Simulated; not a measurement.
**RuC5: from a guess to a relaxed structure**

Aim: relax a trial structure of RuC5 and see where it ends.

Program: an electronic-structure code. Level of theory: DFT PBE, scalar-relativistic, plane waves, PAW. These are calculated values, not measurements.

### 1 The system as given

Symmetry: P4/mmm, No. 123, tetragonal system. The conventional cell has a = 4.088 Å, b = 4.088 Å, c = 4.596 Å, α = 90.00°, β = 90.00°, γ = 90.00°. Ru (site symmetry 4/mmm) is surrounded by 4 C at 1.52 Å. C (site symmetry m2m) is surrounded by 1 Ru at 1.52 Å. C (site symmetry 4/mmm) is surrounded by 2 Ru at 2.30 Å.

Coordinates:

```xyz
6
Lattice="4.0882 0.0000 0.0000 0.0000 4.0882 0.0000 0.0000 0.0000 4.5956" Properties=species:S:1:pos:R:3 pbc="T T T"
Ru    0.0000    0.0000    2.2978
C     3.0152    3.0152    2.2978
C     1.0730    1.0730    2.2978
C     1.0730    3.0152    2.2978
C     3.0152    1.0730    2.2978
C     0.0000    0.0000    0.0000
```

A structure generator made this guess: random cell by space group and Wyckoff sites (P4/mmm, No. 123). Lengths come from tabulated atomic sizes and are only a guess.

### 2 A first look at the guess

input.yaml reads:

```yaml
crystal:
  lattice:
    - [4.08816075, 0.0, 0.0]
    - [0.0, 4.08816075, 0.0]
    - [0.0, 0.0, 4.5956319]
  atoms:
    - { symbol: Ru, position: [0.0, 0.0, 0.5] }
    - { symbol: C, position: [0.73753448, 0.73753448, 0.5] }
    - { symbol: C, position: [0.26246552, 0.26246552, 0.5] }
    - { symbol: C, position: [0.26246552, 0.73753448, 0.5] }
    - { symbol: C, position: [0.73753448, 0.26246552, 0.5] }
    - { symbol: C, position: [0.0, 0.0, 0.0] }
basis:
  ecutwfc: 420
kpoints:
  mp_grid: { grid: [4, 4, 4] }
hamiltonian:
  xc: pbe
scf:
  occupations: { method: gaussian, width: 0.1 }
  lower_state_search: "off"
output:
  forces: true
  stress: true
  eigenvalues: true
```

Launch:

```sh
> dft run input.yaml --threads 1 --pin off --max-ram 2560MiB --backend cpu --events-out ev --progress --plain --runs-dir out
```

Output, shortened:

```text
Warning: RAYON_NUM_THREADS=1 ignored (pool sized by the plan → 1); use --threads N
[...]
Pseudopotentials: kind: paw
Pseudopotential: Ru, paw, valence charge 16, recommended cutoff 420 eV (normal), Ru.paw
Pseudopotential: C, paw, valence charge 4, recommended cutoff 420 eV (normal), C.paw
Functional definition: PBE
[...]
Crystal: 6 atoms, lattice volume = 76.807 Å³
Basis set: ecut = 420 eV, 1511 PW (Γ), exchange–correlation on 60×60×64 points (8 copies of the dense FFT grid, shifted against one another)
Bands: 24, of which v1, the nominal top of the filled ones, is band 18 counted from 1 (17 counted from 0)
Symmetry: 16 space group operations
Space group: P4/mmm (ITA 123), of the structure as read, at distance tolerance 4.3e-5 Å
k-points: 18 of 64
[...]
SCF iter   1: F=—  HF=-7099.647084 eV  |F-HF|=—  |Δ(HF+E_count)|=         —  Δρ=4.43e-2  dr2=1.45e0  ethr=1.77e-3  ⟨swp⟩=5.2  Hψ=2031  notcnv=0
[...]
SCF iter   9: F=-7099.430206 eV  HF=-7099.430206 eV  |F-HF|=2.78e-8  |Δ(HF+E_count)|=   1.48e-8  Δρ=6.55e-6  dr2=3.96e-8  ethr=2.78e-10  ⟨swp⟩=4.4  Hψ=1500  notcnv=0
[...]
SCF converged after 9 iterations
Free energy (F): -7099.430206 eV
[...]
E sigma→0 (E₀):  -7099.414512 eV
Entropy (-TS):   -0.031389 eV (-5.231 meV/atom)
Fermi energy:    6.942821 eV
[...]
--- Forces (eV/Å), atoms counted from 1 ---
  atom   1  Ru     0.00000000     0.00000000     0.00000000
  atom   2  C    -19.31211636   -19.31211636     0.00000000
  atom   3  C     19.31211636    19.31211636     0.00000000
  atom   4  C     19.31211636   -19.31211636     0.00000000
  atom   5  C    -19.31211636    19.31211636     0.00000000
  atom   6  C      0.00000000     0.00000000     0.00000000
[...]
--- Stress (GPa, compression-positive) ---
      128.417998       0.000000       0.000000
        0.000000     128.417998       0.000000
        0.000000       0.000000      -2.796939
  P = ⅓ Tr σ = 84.6797 GPa (846.797 kbar)
--- Band table (eV; the first three rows and the last of 18) ---
  k-point 0: bands = ["-69.1457", "-40.5918", "-40.5918", "-38.1671", "-8.3887", "-7.4859", "-4.4850", "-3.3275", "-0.9403", "-0.9403", "-0.6069", "-0.2286", "-0.2286", "1.9608", "5.2090", "5.2090", "7.0976", "7.3642", "7.3642", "7.8285", "8.1256", "8.6820", "9.9588", "11.2612"]
[...]
```

Wall time 1.2 s (1 thread of Intel Xeon 6975P-C (Granite Rapids), shared host); peak memory 0.36 GiB.

Read-out: pressure 84.7 GPa, largest force 27.31 eV/Å, gap on this mesh none (metal). A cheap, loose relaxation comes first.

### 3 A loose first relaxation

Changes to input.yaml since step 2:

```diff
@@ -25 +25,6 @@
   eigenvalues: true
+relax:
+  adjacent_minimum: "off"
+  f_tol: 0.04
+  max_steps: 70
+  cell: { stress_tol: 0.4 }
```

Launch:

```sh
> dft run input.yaml --threads 1 --pin off --max-ram 2560MiB --backend cpu --events-out ev --progress --plain --runs-dir out
```

Output:

```text
Warning: RAYON_NUM_THREADS=1 ignored (pool sized by the plan → 1); use --threads N
Engine: dft, x86_64-unknown-linux-gnu
[... 4 set-up lines as earlier in the session ...]
  parameter kappa = 0.804
  parameter beta = 0.06672455060314922
  exchange = pbe_x(kappa = kappa, mu = beta*pi^2/3)
  correlation = pbe_c(beta = beta)
Crystal: 6 atoms, lattice volume = 76.807 Å³
Basis set: ecut = 420 eV, 1511 PW (Γ), exchange–correlation on 60×60×64 points (8 copies of the dense FFT grid, shifted against one another)
Bands: 24, of which v1, the nominal top of the filled ones, is band 18 counted from 1 (17 counted from 0)
[... 2 set-up lines as earlier in the session ...]
k-points: 18 of 64
Non-local potential: Ru, projectors of the file, l = 0: 3, l = 1: 2, l = 2: 2, l = 3: 1
Non-local potential: C, projectors of the file, l = 0: 2, l = 1: 2, l = 2: 1
PAW form: soft (Blöchl's): semilocal exchange-correlation on the pseudo side does not see the compensation charge
PAW one-centre angular grid: Ru, 590 points (default); XC on 64 Gauss nodes
PAW one-centre angular grid: C, 110 points (default); XC on 64 Gauss nodes
Initial density: superposition of atomic densities (neutral atoms: chi_scale 0, normalization atom), corrected by the library's trained network
Initial wavefunctions: pseudopotential atomic-orbital guess
Functional: x = pbe(κ = 0.804, μ = 0.2195149727645171), c = pbe(β = 0.06672455060314922)
SCF iter   1: F=—  HF=-7099.647084 eV  |F-HF|=—  |Δ(HF+E_count)|=         —  Δρ=4.43e-2  dr2=1.45e0  ethr=1.77e-3  ⟨swp⟩=5.2  Hψ=2031  notcnv=0
preconditioner: auto → LDOS  [insulator: Δε(μ)=0.118 eV  Ē_g=9.184 eV  σ=0.100 eV  W_gap=0.52  n_scr=18 (ndim 8)  ℏωp=22.4 eV  f_vac=0.122  D(μ)=2.37/eV (n_scr^D=18)  ε∞_Penn≈7.0  β→1.0]
SCF iter   2: F=—  HF=-7099.712343 eV  |F-HF|=—  |Δ(HF+E_count)|=   6.53e-2  Δρ=4.75e-2  dr2=3.46e0  ethr=1.77e-3  ⟨swp⟩=2.6  Hψ=1002  notcnv=0  defer=16  recentre
SCF iter   3: F=—  HF=-7099.455075 eV  |F-HF|=—  |Δ(HF+E_count)|=   2.57e-1  Δρ=1.68e-2  dr2=3.13e-1  ethr=1.77e-3  ⟨swp⟩=2.0  Hψ=782  notcnv=0  defer=13
SCF iter   4: F=—  HF=-7099.430465 eV  |F-HF|=—  |Δ(HF+E_count)|=   2.46e-2  Δρ=3.13e-3  dr2=1.11e-2  ethr=8.68e-4  ⟨swp⟩=1.4  Hψ=557  notcnv=0  defer=14
SCF iter   5: F=—  HF=-7099.430147 eV  |F-HF|=—  |Δ(HF+E_count)|=   3.18e-4  Δρ=1.14e-3  dr2=1.78e-3  ethr=3.08e-5  ⟨swp⟩=1.1  Hψ=446  notcnv=0  defer=14
SCF iter   6: F=—  HF=-7099.430118 eV  |F-HF|=—  |Δ(HF+E_count)|=   2.93e-5  Δρ=1.76e-4  dr2=3.72e-5  ethr=4.95e-6  ⟨swp⟩=1.1  Hψ=418  notcnv=0  defer=14
SCF iter   7: F=—  HF=-7099.430206 eV  |F-HF|=—  |Δ(HF+E_count)|=   8.79e-5  Δρ=3.78e-5  dr2=8.45e-7  ethr=1.03e-7  ⟨swp⟩=2.3  Hψ=677  notcnv=0  defer=14
SCF iter   8: F=—  HF=-7099.430206 eV  |F-HF|=—  |Δ(HF+E_count)|=   3.10e-7  Δρ=1.44e-5  dr2=1.98e-7  ethr=2.78e-10  ⟨swp⟩=8.9  Hψ=2154  notcnv=0
SCF iter   9: F=-7099.430206 eV  HF=-7099.430206 eV  |F-HF|=2.78e-8  |Δ(HF+E_count)|=   1.48e-8  Δρ=6.55e-6  dr2=3.96e-8  ethr=2.78e-10  ⟨swp⟩=4.4  Hψ=1500  notcnv=0
SCF 1 converged in 9 iterations: F = -7099.430206 eV  dr2 = 3.96e-8
relax step   1: F+E_penalty+E_count = -7099.43020588 eV  Δ(F+E_penalty+E_count) = +0.000e0 eV  max|allowed force component| = 1.931e1 eV/Å  Δτ_max = 0.0000 Å  P = +84.680 GPa  Ω = 76.807 Å³  (9 SCF iters, dr2 threshold 1.00e-7 eV, accepted)
Crystal: 6 atoms, lattice volume = 76.201 Å³
Basis set: ecut = 420 eV, 1487 PW (Γ), exchange–correlation on 60×60×64 points (8 copies of the dense FFT grid, shifted against one another)
Initial density: handed on by an earlier stage of this run
Initial wavefunctions: those handed on with the density
SCF iter   1: F=—  HF=-7115.797118 eV  |F-HF|=—  |Δ(HF+E_count)|=         —  Δρ=4.91e-2  dr2=1.95e0  ethr=3.10e-3  ⟨swp⟩=9.6  Hψ=2332  notcnv=0
preconditioner: auto → LDOS  [metal: Δε(μ)=0.052 eV  Ē_g=8.846 eV  σ=0.100 eV  W_gap=0.27  n_scr=18 (ndim 8)  ℏωp=22.5 eV  f_vac=0.127  D(μ)=4.95/eV (n_scr^D=56)  β→1.0]
SCF iter   2: F=—  HF=-7115.562055 eV  |F-HF|=—  |Δ(HF+E_count)|=   2.35e-1  Δρ=2.12e-2  dr2=4.84e-1  ethr=3.10e-3  ⟨swp⟩=2.8  Hψ=898  notcnv=0  defer=15
SCF iter   3: F=—  HF=-7115.533157 eV  |F-HF|=—  |Δ(HF+E_count)|=   2.89e-2  Δρ=7.93e-3  dr2=4.83e-2  ethr=1.35e-3  ⟨swp⟩=2.0  Hψ=528  notcnv=0  defer=15
SCF iter   4: F=—  HF=-7115.526477 eV  |F-HF|=—  |Δ(HF+E_count)|=   6.68e-3  Δρ=2.02e-3  dr2=2.49e-3  ethr=1.34e-4  ⟨swp⟩=2.5  Hψ=734  notcnv=0  defer=15
SCF iter   5: F=—  HF=-7115.526128 eV  |F-HF|=—  |Δ(HF+E_count)|=   3.49e-4  Δρ=3.81e-4  dr2=1.19e-4  ethr=6.93e-6  ⟨swp⟩=2.4  Hψ=803  notcnv=0  defer=10
SCF iter   6: F=—  HF=-7115.526186 eV  |F-HF|=—  |Δ(HF+E_count)|=   5.81e-5  Δρ=1.80e-4  dr2=3.20e-5  ethr=3.31e-7  ⟨swp⟩=2.0  Hψ=659  notcnv=0  defer=10
SCF iter   7: F=—  HF=-7115.526191 eV  |F-HF|=—  |Δ(HF+E_count)|=   5.07e-6  Δρ=3.89e-5  dr2=1.08e-6  ethr=8.89e-8  ⟨swp⟩=2.3  Hψ=582  notcnv=0  defer=10
SCF iter   8: F=-7115.526191 eV  HF=-7115.526191 eV  |F-HF|=8.58e-8  |Δ(HF+E_count)|=   8.56e-8  Δρ=1.19e-5  dr2=1.61e-7  ethr=1.67e-9  ⟨swp⟩=8.2  Hψ=1862  notcnv=0
SCF 2 converged in 8 iterations: F = -7115.526191 eV  dr2 = 1.61e-7
relax step   2: F+E_penalty+E_count = -7115.52619115 eV  Δ(F+E_penalty+E_count) = -1.610e1 eV  max|allowed force component| = 1.043e1 eV/Å  Δτ_max = 0.1870 Å  P = +28.044 GPa  Ω = 76.201 Å³  energy of the carried Pulay correction = +1.404e-3 eV  (8 SCF iters, dr2 threshold 6.00e-7 eV, accepted)
Crystal: 6 atoms, lattice volume = 71.139 Å³
Basis set: ecut = 420 eV, 1391 PW (Γ), exchange–correlation on 60×60×64 points (8 copies of the dense FFT grid, shifted against one another)
SCF iter   1: F=—  HF=-7122.890096 eV  |F-HF|=—  |Δ(HF+E_count)|=         —  Δρ=7.45e-2  dr2=4.67e0  ethr=3.10e-3  ⟨swp⟩=9.1  Hψ=2167  notcnv=0
preconditioner: auto → LDOS  [metal: Δε(μ)=0.041 eV  Ē_g=9.706 eV  σ=0.100 eV  W_gap=0.23  n_scr=18 (ndim 8)  ℏωp=23.3 eV  f_vac=0.106  D(μ)=2.33/eV (n_scr^D=18)  β→1.0]
SCF iter   2: F=—  HF=-7121.986806 eV  |F-HF|=—  |Δ(HF+E_count)|=   9.03e-1  Δρ=3.11e-2  dr2=7.59e-1  ethr=3.10e-3  ⟨swp⟩=2.6  Hψ=929  notcnv=0  defer=24
SCF iter   3: F=—  HF=-7121.908407 eV  |F-HF|=—  |Δ(HF+E_count)|=   7.84e-2  Δρ=5.71e-3  dr2=2.79e-2  ethr=2.11e-3  ⟨swp⟩=2.4  Hψ=815  notcnv=0  defer=23
SCF iter   4: F=—  HF=-7121.908044 eV  |F-HF|=—  |Δ(HF+E_count)|=   3.63e-4  Δρ=2.41e-3  dr2=4.32e-3  ethr=7.74e-5  ⟨swp⟩=2.2  Hψ=656  notcnv=0  defer=23
SCF iter   5: F=—  HF=-7121.907735 eV  |F-HF|=—  |Δ(HF+E_count)|=   3.09e-4  Δρ=7.84e-4  dr2=5.87e-4  ethr=1.20e-5  ⟨swp⟩=2.6  Hψ=735  notcnv=0  defer=23
SCF iter   6: F=—  HF=-7121.907689 eV  |F-HF|=—  |Δ(HF+E_count)|=   4.59e-5  Δρ=2.38e-4  dr2=5.13e-5  ethr=1.63e-6  ⟨swp⟩=2.3  Hψ=630  notcnv=0  defer=23
SCF iter   7: F=—  HF=-7121.907692 eV  |F-HF|=—  |Δ(HF+E_count)|=   2.24e-6  Δρ=4.47e-5  dr2=1.35e-6  ethr=1.42e-7  ⟨swp⟩=2.1  Hψ=520  notcnv=0  defer=23
SCF iter   8: F=-7121.907693 eV  HF=-7121.907693 eV  |F-HF|=4.07e-9  |Δ(HF+E_count)|=   1.52e-6  Δρ=1.23e-5  dr2=1.49e-7  ethr=1.67e-9  ⟨swp⟩=9.6  Hψ=2075  notcnv=0
SCF 3 converged in 8 iterations: F = -7121.907693 eV  dr2 = 1.49e-7
relax step   3: F+E_penalty+E_count = -7121.90769320 eV  Δ(F+E_penalty+E_count) = -6.382e0 eV  max|allowed force component| = 2.949e-1 eV/Å  Δτ_max = 0.1945 Å  P = +27.218 GPa  Ω = 71.139 Å³  energy of the carried Pulay correction = +1.358e-2 eV  (8 SCF iters, dr2 threshold 6.00e-7 eV, accepted)
[... 13 lines left out ...]
relax step   4: F+E_penalty+E_count = -7123.73300278 eV  Δ(F+E_penalty+E_count) = -1.825e0 eV  max|allowed force component| = 1.115e0 eV/Å  Δτ_max = 0.0060 Å  P = +7.793 GPa  Ω = 72.996 Å³  energy of the carried Pulay correction = +9.016e-3 eV  (7 SCF iters, dr2 threshold 6.00e-7 eV, accepted)
[... 12 lines left out ...]
relax step   5: F+E_penalty+E_count = -7124.33681328 eV  Δ(F+E_penalty+E_count) = -6.038e-1 eV  max|allowed force component| = 2.959e-1 eV/Å  Δτ_max = 0.0424 Å  P = -4.793 GPa  Ω = 76.799 Å³  energy of the carried Pulay correction = +1.811e-5 eV  (7 SCF iters, dr2 threshold 6.00e-7 eV, accepted)
[... 11 lines left out ...]
relax step   6: F+E_penalty+E_count = -7124.38454943 eV  Δ(F+E_penalty+E_count) = -4.774e-2 eV  max|allowed force component| = 1.257e-1 eV/Å  Δτ_max = 0.0063 Å  P = -1.336 GPa  Ω = 74.956 Å³  energy of the carried Pulay correction = +4.322e-3 eV  (6 SCF iters, dr2 threshold 6.00e-7 eV, accepted)
[... 10 lines left out ...]
relax step   7: F+E_penalty+E_count = -7124.39058313 eV  Δ(F+E_penalty+E_count) = -6.034e-3 eV  max|allowed force component| = 3.124e-3 eV/Å  Δτ_max = 0.0038 Å  P = -0.034 GPa  Ω = 74.312 Å³  energy of the carried Pulay correction = +5.853e-3 eV  (6 SCF iters, dr2 threshold 6.00e-7 eV, accepted)
[... 11 lines left out ...]
relax step   8: F+E_penalty+E_count = -7124.40818837 eV  Δ(F+E_penalty+E_count) = -1.761e-2 eV  max|allowed force component| = 5.676e-3 eV/Å  Δτ_max = 0.0000 Å  P = +0.219 GPa  Ω = 74.312 Å³  stress off target by 4.88e-1 GPa  SCF on the basis re-selected at this cell (its energy is not comparable with the rows above)  (6 SCF iters)
[... 10 lines left out ...]
relax step   9: F+E_penalty+E_count = -7124.40830582 eV  Δ(F+E_penalty+E_count) = -1.175e-4 eV  max|allowed force component| = 3.392e-3 eV/Å  Δτ_max = 0.0004 Å  P = +0.016 GPa  Ω = 74.375 Å³  energy of the carried Pulay correction = -1.339e-4 eV  (5 SCF iters, dr2 threshold 5.96e-7 eV, accepted)
iter 1 solved again at ethr=5.55e-8 eV; its pass at ethr=3.10e-3 eV (dr2=2.00e-5 eV) is discarded
SCF iter   1: F=—  HF=-7124.408454 eV  |F-HF|=—  |Δ(HF+E_count)|=         —  Δρ=1.09e-5  dr2=2.79e-8  ethr=5.55e-8  ⟨swp⟩=3.7  Hψ=3193  notcnv=0
preconditioner: auto → LDOS  [metal: Δε(μ)=0.012 eV  Ē_g=9.026 eV  σ=0.100 eV  W_gap=0.06  n_scr=18 (ndim 8)  ℏωp=22.8 eV  f_vac=0.113  D(μ)=2.39/eV (n_scr^D=18)  β→1.0]
SCF iter   2: F=—  HF=-7124.408533 eV  |F-HF|=—  |Δ(HF+E_count)|=   7.95e-5  Δρ=3.54e-6  dr2=6.43e-9  ethr=7.76e-11  ⟨swp⟩=3.0  Hψ=931  notcnv=0
SCF iter   3: F=—  HF=-7124.408533 eV  |F-HF|=—  |Δ(HF+E_count)|=   6.44e-9  Δρ=2.22e-6  dr2=5.04e-9  ethr=1.07e-11  ⟨swp⟩=6.5  Hψ=1814  notcnv=0
SCF iter   4: F=-7124.408533 eV  HF=-7124.408533 eV  |F-HF|=4.84e-10  |Δ(HF+E_count)|=  2.76e-10  Δρ=7.38e-7  dr2=5.94e-10  ethr=1.07e-11  ⟨swp⟩=2.9  Hψ=1396  notcnv=0
SCF 10 converged in 4 iterations: F = -7124.408533 eV  dr2 = 5.94e-10
relax step  10: F+E_penalty+E_count = -7124.40853316 eV  Δ(F+E_penalty+E_count) = -2.273e-4 eV  max|allowed force component| = 3.426e-3 eV/Å  Δτ_max = 0.0000 Å  P = +0.017 GPa  Ω = 74.375 Å³  stress off target by 1.72e-2 GPa  SCF on the basis re-selected at this cell (its energy is not comparable with the rows above)  (4 SCF iters)
basis re-selected at this cell: Δ(F+E_penalty+E_count) = -2.273e-4 eV, ΔP = +0.001 GPa vs the last step (what re-selecting the basis moved, of the pressure what is left beyond the Pulay correction that the steps carried, after the strain that the cell walked since its last selection, with what the two solves' SCF thresholds leave and, on support functions, any second-order correction that the steps lacked; it is no measure of the basis error at this ecutwfc). This SCF's stress stands 1.72e-2 GPa from its target on what of the cell is left free (relax.cell.stress_tol is 4.00e-1 GPa) and its largest allowed force component is 3.43e-3 eV/Å (relax.f_tol is 4.00e-2 eV/Å): within both
SCF converged after 4 iterations
Free energy (F): -7124.408533 eV
Harris-Foulkes:  -7124.408533 eV  (|F-HF|=4.84e-10)
Internal energy: -7124.396606 eV  (E = F + TS)
E sigma→0 (E₀):  -7124.402569 eV
Entropy (-TS):   -0.011928 eV (-1.988 meV/atom)
Fermi energy:    7.151733 eV
--- Per-component energies (eV) ---
  E_band       = -319.561484
  E_kinetic    = 936.645064
  E_local      = -3237.698332  (includes V_loc(G=0)·N_el)
  E_nonlocal   = 477.662081
  E_hartree    = 1139.595547
  E_xc         = -423.784698
  E_vxc        = -527.267868  (∫ρ·V_xc dr)
  E_paw        = -3951.948360  (= ΣΔE_a)
  E_vpaw       = -248.092195  (= ΣTr[D̂ρ^β])
  E_aug_tail   = -0.000175  (compensation charges beyond the density's cutoff)
  E_ewald      = -2064.867732
  E_smearing   = -0.011928  (= −TS)
  E_closure    = -0.000000  (closes the sum)
  Σ components = -7124.408533   (vs F -7124.408533, Δ=0.00e0)
--- Forces (eV/Å), atoms counted from 1 ---
  atom   1  Ru    -0.00000000    -0.00000000     0.00000000
  atom   2  C      0.00342571     0.00342571     0.00000000
  atom   3  C     -0.00342571    -0.00342571    -0.00000000
  atom   4  C     -0.00342571     0.00342571    -0.00000000
  atom   5  C      0.00342571    -0.00342571     0.00000000
  atom   6  C      0.00000000     0.00000000    -0.00000000
  max |Σ_I F_I| component: 4.42e-17 eV/Å
--- Stress (GPa, compression-positive) ---
        0.017151      -0.000000      -0.000000
       -0.000000       0.017151       0.000000
       -0.000000       0.000000       0.015893
  P = ⅓ Tr σ = 0.0167 GPa (0.167 kbar)
--- Band table (eV; the first three rows and the last of 18) ---
  k-point 0: bands = ["-65.7183", "-36.1417", "-35.5437", "-35.5437", "-10.8965", "-3.8771", "-2.9801", "-2.9801", "-0.0962", "0.1881", "0.8512", "2.0839", "4.7396", "4.7396", "5.1750", "5.1750", "6.9787", "7.1389", "8.2871", "8.2871", "9.1132", "9.1132", "10.7426", "12.1529"]
  k-point 1: bands = ["-65.7184", "-36.1439", "-35.5430", "-35.5430", "-10.8550", "-3.2196", "-2.9288", "-2.9288", "-0.0669", "0.2320", "0.8834", "1.6419", "3.4358", "3.4358", "4.1037", "6.0854", "6.0854", "7.1502", "8.7175", "8.7175", "9.3789", "9.3789", "12.1690", "12.6403"]
  k-point 2: bands = ["-65.7184", "-36.1461", "-35.5423", "-35.5423", "-10.8130", "-2.8750", "-2.8750", "-2.1648", "-0.0900", "0.2764", "0.9159", "1.1765", "1.9556", "2.8156", "2.8156", "6.3132", "6.3132", "7.1617", "8.5117", "8.5117", "10.4081", "10.4081", "12.2516", "12.2859"]
  k-point 17: bands = ["-65.7184", "-36.1458", "-35.5442", "-35.5442", "-10.6205", "-3.6869", "-3.6869", "-1.7932", "0.7189", "0.7997", "1.1959", "1.8561", "2.3748", "2.3748", "2.4437", "5.7161", "7.0554", "7.0554", "8.4308", "8.4308", "10.2510", "10.2510", "11.2838", "11.9500"]
--- Relaxed structure (8 steps of the walk, 8 accepted, 2 SCFs on fresh bases) ---
  F+E_penalty+E_count = -7124.40853316 eV   max|allowed force component| = 3.426e-3 eV/Å   (the final SCF, on the basis selected at the relaxed cell)
  cell:  # Å, volume = 74.3750 Å³
    - [4.380899787165621, -9.724352620804533e-34, 0.0]
    - [-9.724352620804533e-34, 4.380899787165621, 0.0]
    - [0.0, 0.0, 3.875253576376885]
  atoms:
    - { symbol: Ru, position: [3.3239072677083454e-18, -1.166903615259312e-18, 0.5] }
    - { symbol: C, position: [0.6669471275890064, 0.6669471275890064, 0.5] }
    - { symbol: C, position: [0.3330528724109936, 0.3330528724109936, 0.5] }
    - { symbol: C, position: [0.3330528724109936, 0.6669471275890064, 0.5] }
    - { symbol: C, position: [0.6669471275890064, 0.3330528724109936, 0.5] }
    - { symbol: C, position: [3.3239072677083404e-18, -1.166903615259311e-18, 0.0] }
```

Run time: 12 s. Hardware: 1 thread of Intel Xeon 6975P-C (Granite Rapids), shared host; peak memory 0.38 GiB.

Step by step:

```
step  E - E(step 1) (eV/cell)  largest force component (eV/Å)  pressure (GPa)  volume (Å³)
   1                   0.0000                         19.3121           84.68        76.81
   2                 -16.0960                         10.4287           28.04        76.20
   3                 -22.4775                          0.2949           27.22        71.14
   4                 -24.3028                          1.1153            7.79        73.00
   5                 -24.9066                          0.2959           -4.79        76.80
   6                 -24.9543                          0.1257           -1.34        74.96
   7                 -24.9604                          0.0031           -0.03        74.31
   8                 -24.9780                          0.0057            0.22        74.31
   9                 -24.9781                          0.0034            0.02        74.37
  10                 -24.9783                          0.0034            0.02        74.37
```

Step 1 is the start. Steps 8, 10 each repeat the geometry before them on a plane-wave basis chosen anew, so the energy can jump there without any move.

|  | before | after | change |
| --- | --- | --- | --- |
| a (Å) | 4.088 | 4.381 | +7.2 % |
| b (Å) | 4.088 | 4.381 | +7.2 % |
| c (Å) | 4.596 | 3.875 | -15.7 % |
| volume (Å³/atom) | 12.80 | 12.40 | -3.2 % |
| shortest distance (Å) | 1.517 | 1.463 | -3.6 % |
| space group (0.01 Å) | P4/mmm | P4/mmm | same |

Forces and stress were held to the start's 16 operations: a distortion of lower symmetry was not tested.

[end of part 1 of 2]
